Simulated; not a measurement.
# CH7BClNSi: comparison of dispersion corrections in Python

A script is to give a comparison of dispersion corrections; the system is CH7BClNSi. SMILES: NCB[SiH2]Cl.

Computed with the Python package of the program. The levels of theory stand in the script.

## Step 1: The structure

Bond lengths: N1–C2 1.445 Å, C2–B3 1.569 Å, B3–Si4 1.952 Å, Si4–Cl5 2.077 Å, N1–H6 1.123 Å, N1–H7 1.034 Å, C2–H8 1.075 Å, C2–H9 1.071 Å, B3–H10 1.231 Å, Si4–H11 1.539 Å, Si4–H12 1.434 Å. Angles (14 of 18 angles, heavy atoms first): N1–C2–B3 108.1°, C2–B3–Si4 123.7°, B3–Si4–Cl5 110.2°, N1–C2–H8 109.8°, N1–C2–H9 110.3°, B3–C2–H8 108.9°, B3–C2–H9 110.0°, C2–N1–H6 105.6°, C2–N1–H7 111.8°, C2–B3–H10 119.1°, Si4–B3–H10 117.1°, B3–Si4–H11 104.2°, B3–Si4–H12 111.1°, Cl5–Si4–H11 108.4°.

No structure file is read: the coordinates are typed or built in the script.

## Step 2: Script

The input, disp.py:

```python
import logging
import sys

import dft as az

logging.basicConfig(stream=sys.stdout, format='%(levelname)s %(message)s')
logger = logging.getLogger('ch7bclnsi')
logger.setLevel(logging.INFO)

GEOMETRY = '''
N    -0.19700    1.79640    0.84570
C    -0.79990    0.52840    0.50540
B     0.34110   -0.54440    0.41320
Si    0.80970   -1.48960   -1.22870
Cl    1.22130   -0.13180   -2.74490
H    -1.02160    2.55440    0.76100
H     0.07800    1.83540    1.84150
H    -1.49150    0.23550    1.27400
H    -1.31150    0.59970   -0.43270
H     1.03750   -0.76470    1.40430
H    -0.47000   -2.25890   -1.60000
H     1.88100   -2.41540   -1.00470
'''

ch7bclnsi = az.Crystal.molecule()
for line in GEOMETRY.strip().splitlines():
    symbol, *xyz = line.split()
    ch7bclnsi = ch7bclnsi.atom(symbol, [float(v) for v in xyz])

setup = ch7bclnsi.calculation().basis(gaussian='def2-SVP')
for name in ['revpbe', 'b3lyp']:
    for correction in ('d3bj', 'd4'):
        r = setup.functional(name, dispersion=correction).run(threads=1, backend='cpu').report
        logger.info(f'{name:8s} {correction:5s} total {r["free_energy_ev"]:.5f} eV, of which dispersion {1000 * r["dispersion"]["energy"]["ev"]:.2f} meV')
```

## Step 3: Running it

Started as:

```sh
> python disp.py
```

Output:

```text
INFO revpbe   d3bj  total -23704.08237 eV, of which dispersion -660.54 meV
INFO revpbe   d4    total -23704.18916 eV, of which dispersion -767.33 meV
INFO b3lyp    d3bj  total -23710.04680 eV, of which dispersion -478.33 meV
INFO b3lyp    d4    total -23709.98611 eV, of which dispersion -417.64 meV
```

Run time: 12 s. Hardware: 1 thread of Arm Neoverse V2, shared host; peak memory 0.28 GiB.

## Step 4: Run by run

The 4 runs, in the order started:

| run | functional | dispersion | energy (eV) | SCF cycles | CPU time (s) |
| --- | --- | --- | --- | --- | --- |
| 1 | revpbe | d3bj | -23704.0824 | 18 | 2.9 |
| 2 | revpbe | d4 | -23704.1892 | 18 | 2.8 |
| 3 | b3lyp | d3bj | -23710.0468 | 17 | 3.1 |
| 4 | b3lyp | d4 | -23709.9861 | 17 | 3.1 |

Totals under unlike functionals or potentials can't be compared directly.

## Step 5: Results

```
         quantity                   value
dispersion energy  -767.33 to -417.64 meV
    runs compared                       4
```

**Reading.** The dispersion term depends on the functional it is damped for, so it isn't a property of the molecule alone. All 4 runs converged, in 17 to 18 cycles. What to keep in mind:
- The geometry is a force-field or estimated start, not a minimum of this method, and the basis set is short of its limit. D4 holds the three-body term, and d3bj doesn't.
- b3lyp holds the VWN-RPA fit, as in Gaussian; the form of ORCA and Turbomole is b3lyp5.
